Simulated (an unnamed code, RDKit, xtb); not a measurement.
# C4H11PSi2: ranking a sample of isomers, part 2 of 2

Which of a sample of isomers of C4H11PSi2 is the most stable in the gas at 298.15 K, and what are its properties? The sample is small against all isomers, and the most stable one of this formula need not be in it.

xtb, the unnamed code and PySCF; isolated molecules. Earlier steps stand in the parts before.

## 9. Energies at the top level

Single points at CCSD(T)/def2-SVP + MP2/def2-TZVPP - MP2/def2-SVP on the refined geometries decide the order.

c679a, CCSD(T)/def2-SVP:

Input file input.yaml:

```yaml
crystal:
  periodic: [false, false, false]
  atoms:
    - symbol: C
      position_ang: [-0.823527, 0.506608, -2.679416]
    - symbol: C
      position_ang: [0.603884, 0.751294, 0.116372]
    - symbol: C
      position_ang: [1.738904, 1.338983, 0.556732]
    - symbol: C
      position_ang: [3.035961, 1.370239, -0.215852]
    - symbol: P
      position_ang: [2.621841, 2.829107, -3.231761]
    - symbol: Si
      position_ang: [0.607009, -0.051926, -1.587571]
    - symbol: Si
      position_ang: [2.704010, 0.886117, -2.041520]
    - symbol: H
      position_ang: [-1.790699, 0.221111, -2.234241]
    - symbol: H
      position_ang: [-0.763585, 0.043073, -3.677125]
    - symbol: H
      position_ang: [-0.815758, 1.600249, -2.807837]
    - symbol: H
      position_ang: [0.585137, -1.549165, -1.487478]
    - symbol: H
      position_ang: [-0.274342, 0.766162, 0.776374]
    - symbol: H
      position_ang: [1.753888, 1.817825, 1.548303]
    - symbol: H
      position_ang: [3.753043, 0.655211, 0.232440]
    - symbol: H
      position_ang: [3.523740, 2.357833, -0.125403]
    - symbol: H
      position_ang: [3.800273, 0.043599, -2.611286]
    - symbol: H
      position_ang: [1.452378, 3.276127, -2.536920]
    - symbol: H
      position_ang: [1.864601, 2.286081, -4.317766]
basis:
  gaussian:
    orbitals: def2-SVP
correlation:
  method: ccsd_t
  frozen_orbitals: {C: 1, H: 0, Si: 5, P: 5}
```

Run with:

```bash
$ dft run input.yaml --threads 4 --pin off --max-ram 7830MiB --events-out events.jsonl --progress --plain --runs-dir runs
```

What it wrote (excerpt; [...] marks lines left out):

```text
Warning: RAYON_NUM_THREADS=4 ignored (pool sized by the plan → 4); use --threads N
Functional definition: HF
  name "HF"
[...]
1651 factors; integrals over basis functions are off by at most 1.3e-3 eV
[...]
mean field -29281.54143308 eV, -1076.0767999240 hartree, gradient 1.5e-6 eV, S^2 0.000000; 0 other end points of the search recorded, 0 dependent functions left out
19 core orbitals not correlated: weight in the atoms' cores, before any rotation towards them, 1.000 or more for the frozen orbitals, at most 0.000 for the correlated occupied ones
reference -29281.54143308 eV, -1076.0767999240 hartree; 20, 20 occupied and 126, 126 virtual orbitals, 1651 factors
second order -23.44291160 eV of doubles, -0.00000000 eV of singles
cycle   1  -25.06423538 eV  change    -1.6e0 eV  update   1.2e-1
[...]
cycle   9  -25.97460581 eV  change    1.7e-5 eV  update   2.0e-5
perturbative correction -0.94684328 eV, -0.0347958488 hartree
Total energy: -29308.46288217 eV, -1077.0661449301 hartree
```

Wall time 32 s (4 threads of Arm Neoverse V2, shared host); peak memory 1.6 GiB.

## 10. c679a at MP2/def2-TZVPP

Input file input.yaml:

```yaml
crystal:
  periodic: [false, false, false]
  atoms:
    - {symbol: C, position_ang: [-0.823527, 0.506608, -2.679416]}
    - {symbol: C, position_ang: [0.603884, 0.751294, 0.116372]}
    - {symbol: C, position_ang: [1.738904, 1.338983, 0.556732]}
    - {symbol: C, position_ang: [3.035961, 1.370239, -0.215852]}
    - {symbol: P, position_ang: [2.621841, 2.829107, -3.231761]}
    - {symbol: Si, position_ang: [0.607009, -0.051926, -1.587571]}
    - {symbol: Si, position_ang: [2.704010, 0.886117, -2.041520]}
    - {symbol: H, position_ang: [-1.790699, 0.221111, -2.234241]}
    - {symbol: H, position_ang: [-0.763585, 0.043073, -3.677125]}
    - {symbol: H, position_ang: [-0.815758, 1.600249, -2.807837]}
    - {symbol: H, position_ang: [0.585137, -1.549165, -1.487478]}
    - {symbol: H, position_ang: [-0.274342, 0.766162, 0.776374]}
    - {symbol: H, position_ang: [1.753888, 1.817825, 1.548303]}
    - {symbol: H, position_ang: [3.753043, 0.655211, 0.232440]}
    - {symbol: H, position_ang: [3.523740, 2.357833, -0.125403]}
    - {symbol: H, position_ang: [3.800273, 0.043599, -2.611286]}
    - {symbol: H, position_ang: [1.452378, 3.276127, -2.536920]}
    - {symbol: H, position_ang: [1.864601, 2.286081, -4.317766]}
basis:
  gaussian:
    orbitals: def2-TZVPP
correlation:
  method: mp2
  frozen_orbitals: {C: 1, H: 0, Si: 5, P: 5}
```

Run with:

```bash
$ dft run input.yaml --threads 4 --pin off --max-ram 7830MiB --events-out events.jsonl --progress --plain --runs-dir runs
```

What it wrote:

```text
Warning: RAYON_NUM_THREADS=4 ignored (pool sized by the plan → 4); use --threads N
[... 2 set-up lines as earlier in the session ...]
  exchange = exact_x
  correlation = 0
2329 factors; integrals over basis functions are off by at most 1.2e-3 eV
mean field evaluation 1: about -29289.0565 eV, gradient 4.1e1 eV
mean field evaluation 2: about -29289.5319 eV, gradient 4.1e1 eV
mean field evaluation 4: about -29294.8575 eV, gradient 5.0e0 eV
mean field evaluation 8: about -29294.9748 eV, gradient 3.6e-1 eV
mean field evaluation 16: about -29294.9757 eV, gradient 1.6e-6 eV
mean field -29294.97568405 eV, -1076.5704995410 hartree, gradient 1.6e-6 eV, S^2 0.000000; 0 other end points of the search recorded, 0 dependent functions left out
19 core orbitals not correlated: weight in the atoms' cores, before any rotation towards them, 1.000 or more for the frozen orbitals, at most 0.000 for the correlated occupied ones
reference -29294.97568405 eV, -1076.5704995410 hartree; 20, 20 occupied and 365, 365 virtual orbitals, 2329 factors
second order -29.00439268 eV of doubles, -0.00000000 eV of singles
Total energy: -29323.98007672 eV, -1077.6363913120 hartree
```

Run time: 11 s. Hardware: 4 threads of Arm Neoverse V2, shared host; peak memory 1.7 GiB.

## 11. c844a at CCSD(T)/def2-SVP

Input file input.yaml:

```yaml
crystal:
  periodic: [false, false, false]
  atoms:
    - {symbol: C, position_ang: [0.128002, 0.140467, -4.060408]}
    - {symbol: C, position_ang: [0.715545, 1.014728, -3.231861]}
    - {symbol: C, position_ang: [0.982678, 0.795598, -1.775084]}
    - {symbol: C, position_ang: [0.579063, 1.981822, -0.872977]}
    - {symbol: P, position_ang: [3.281894, 0.831212, 0.700440]}
    - {symbol: Si, position_ang: [1.160764, 1.643851, 0.901107]}
    - {symbol: Si, position_ang: [2.843249, 0.390033, -1.501521]}
    - {symbol: H, position_ang: [-0.003951, 0.362291, -5.123107]}
    - {symbol: H, position_ang: [-0.237757, -0.828453, -3.701468]}
    - {symbol: H, position_ang: [1.068339, 1.976526, -3.633665]}
    - {symbol: H, position_ang: [0.441688, -0.113784, -1.445840]}
    - {symbol: H, position_ang: [-0.511085, 2.159678, -0.919725]}
    - {symbol: H, position_ang: [1.063504, 2.911944, -1.226885]}
    - {symbol: H, position_ang: [1.131532, 2.854128, 1.776472]}
    - {symbol: H, position_ang: [0.311286, 0.578727, 1.517838]}
    - {symbol: H, position_ang: [3.806213, 2.128827, 0.398453]}
    - {symbol: H, position_ang: [3.701899, 1.259418, -2.363908]}
    - {symbol: H, position_ang: [3.107904, -1.038324, -1.843078]}
basis:
  gaussian:
    orbitals: def2-SVP
correlation:
  method: ccsd_t
  frozen_orbitals: {C: 1, H: 0, Si: 5, P: 5}
```

Run with:

```bash
$ dft run input.yaml --threads 4 --pin off --max-ram 7830MiB --events-out events.jsonl --progress --plain --runs-dir runs
```

What it wrote (excerpt; [...] marks lines left out):

```text
Warning: RAYON_NUM_THREADS=4 ignored (pool sized by the plan → 4); use --threads N
[... 2 set-up lines as earlier in the session ...]
[...]
1648 factors; integrals over basis functions are off by at most 1.6e-3 eV
[...]
mean field -29281.44151871 eV, -1076.0731281388 hartree, gradient 3.0e-6 eV, S^2 0.000000; 0 other end points of the search recorded, 0 dependent functions left out
19 core orbitals not correlated: weight in the atoms' cores, before any rotation towards them, 1.000 or more for the frozen orbitals, at most 0.000 for the correlated occupied ones
reference -29281.44151871 eV, -1076.0731281388 hartree; 20, 20 occupied and 126, 126 virtual orbitals, 1648 factors
second order -23.52082342 eV of doubles, -0.00000000 eV of singles
cycle   1  -25.08848920 eV  change    -1.6e0 eV  update   1.2e-1
[...]
cycle   9  -26.01330032 eV  change   -5.7e-6 eV  update   2.4e-5
perturbative correction -0.95351258 eV, -0.0350409410 hartree
Total energy: -29308.40833161 eV, -1077.0641402340 hartree
```

Run time: 32 s. Hardware: 4 threads of Arm Neoverse V2, shared host; peak memory 1.6 GiB.

## 12. Putting it together

Energies in kcal/mol from c679a; G adds the thermal terms to the CCSD(T)/def2-SVP + MP2/def2-TZVPP - MP2/def2-SVP energy. The columns left of the relaxed level are at the tight-binding geometries.

| label | SMILES | spin | GFN2-xTB | HF/STO-3G | r2SCAN-D4/def2-SVP | r2SCAN-D4/def2-SVP, relaxed | HF/def2-SVP | MP2/def2-SVP | CCSD(T)/def2-SVP + MP2/def2-TZVPP - MP2/def2-SVP | G | share at equilibrium | T1 |
| --- | --- | --- | --- | --- | --- | --- | --- | --- | --- | --- | --- | --- |
| c679a | C[Si@@H]1C=CC[Si@@H]1P | singlet | 0.0 | 0.0 | 0.0 | 0.0 | 0.0 | 0.0 | 0.0 | 0.0 | 99.6 % | 0.012 |
| c844a | C=C[C@@H]1C[SiH2][P@@H][SiH2]1 | singlet | -16.7 | 8.3 | 4.0 | 3.8 | 2.3 | 0.5 | 2.7 | 3.2 | 0.4 % | 0.012 |
| c367a | CC#C[SiH2][P@H][SiH2]C | singlet | 1.4 | 30.2 | 21.4 | 22.1 | 12.9 | 15.6 | 17.3 | 12.6 | < 0.1 % | 0.012 |

Lowest found: c679a, `C[Si@@H]1C=CC[Si@@H]1P`, a singlet. Some bond lengths: C2–C3 1.352 Å, C3–C4 1.510 Å, C1–Si6 1.884 Å, C2–Si6 1.884 Å, C4–Si7 1.918 Å, P5–Si7 2.280 Å, Si6–Si7 2.342 Å, C1–H8 1.102 Å, C1–H9 1.102 Å, C1–H10 1.101 Å, Si6–H11 1.501 Å, C2–H12 1.099 Å, C3–H13 1.101 Å, C4–H14 1.107 Å, C4–H15 1.105 Å, Si7–H16 1.495 Å. Some angles: C2–C3–C4 124.3°, C3–C2–Si6 118.6°, C3–C4–Si7 109.5°, C1–Si6–C2 113.4°, C1–Si6–Si7 116.7°, C2–Si6–Si7 90.3°, C4–Si7–P5 106.7°, C4–Si7–Si6 94.1°, P5–Si7–Si6 114.2°, C2–C3–H13 119.6°.

```xyz
18

C    -0.8235    0.5066   -2.6794
C     0.6039    0.7513    0.1164
C     1.7389    1.3390    0.5567
C     3.0360    1.3702   -0.2159
P     2.6218    2.8291   -3.2318
Si    0.6070   -0.0519   -1.5876
Si    2.7040    0.8861   -2.0415
H    -1.7907    0.2211   -2.2342
H    -0.7636    0.0431   -3.6771
H    -0.8158    1.6002   -2.8078
H     0.5851   -1.5492   -1.4875
H    -0.2743    0.7662    0.7764
H     1.7539    1.8178    1.5483
H     3.7530    0.6552    0.2324
H     3.5237    2.3578   -0.1254
H     3.8003    0.0436   -2.6113
H     1.4524    3.2761   -2.5369
H     1.8646    2.2861   -4.3178
```

## 13. Outcome

The summary covers parts 1 to 2.

| quantity | value |
| --- | --- |
| lowest structure found | C[Si@@H]1C=CC[Si@@H]1P, singlet |
| next finalist | C=C[C@@H]1C[SiH2][P@@H][SiH2]1, singlet, 3.2 kcal/mol higher in G |
| share at equilibrium, among the finalists | 99.6 % |
| funnel | 47 starts, 47 minima at GFN2-xTB, 18 screening runs, 3 relaxed, 3 ranked |

**Reading.** `C[Si@@H]1C=CC[Si@@H]1P` comes out lowest. The margin of 3.2 kcal/mol over the next finalist is beyond the usual error of the last level; it says nothing of structures that weren't ranked. HF/STO-3G, r2SCAN-D4/def2-SVP, r2SCAN-D4/def2-SVP, relaxed, HF/def2-SVP and MP2/def2-SVP already put its bonding pattern lowest among the structures in one piece; GFN2-xTB favours the singlet C=C[C@@H]1C[SiH2][P@@H][SiH2]1 (c844c, not a finalist). 15 minima inside the window were never screened. Lowest found is not proven lowest: the search is finite, and each finalist counts with one conformer. Only 13 drawn patterns were tried, so whole families of isomers are missing, and the result ranks this sample alone. The lowest isomer need not be the one that is made and kept in a bottle, which depends on barriers.
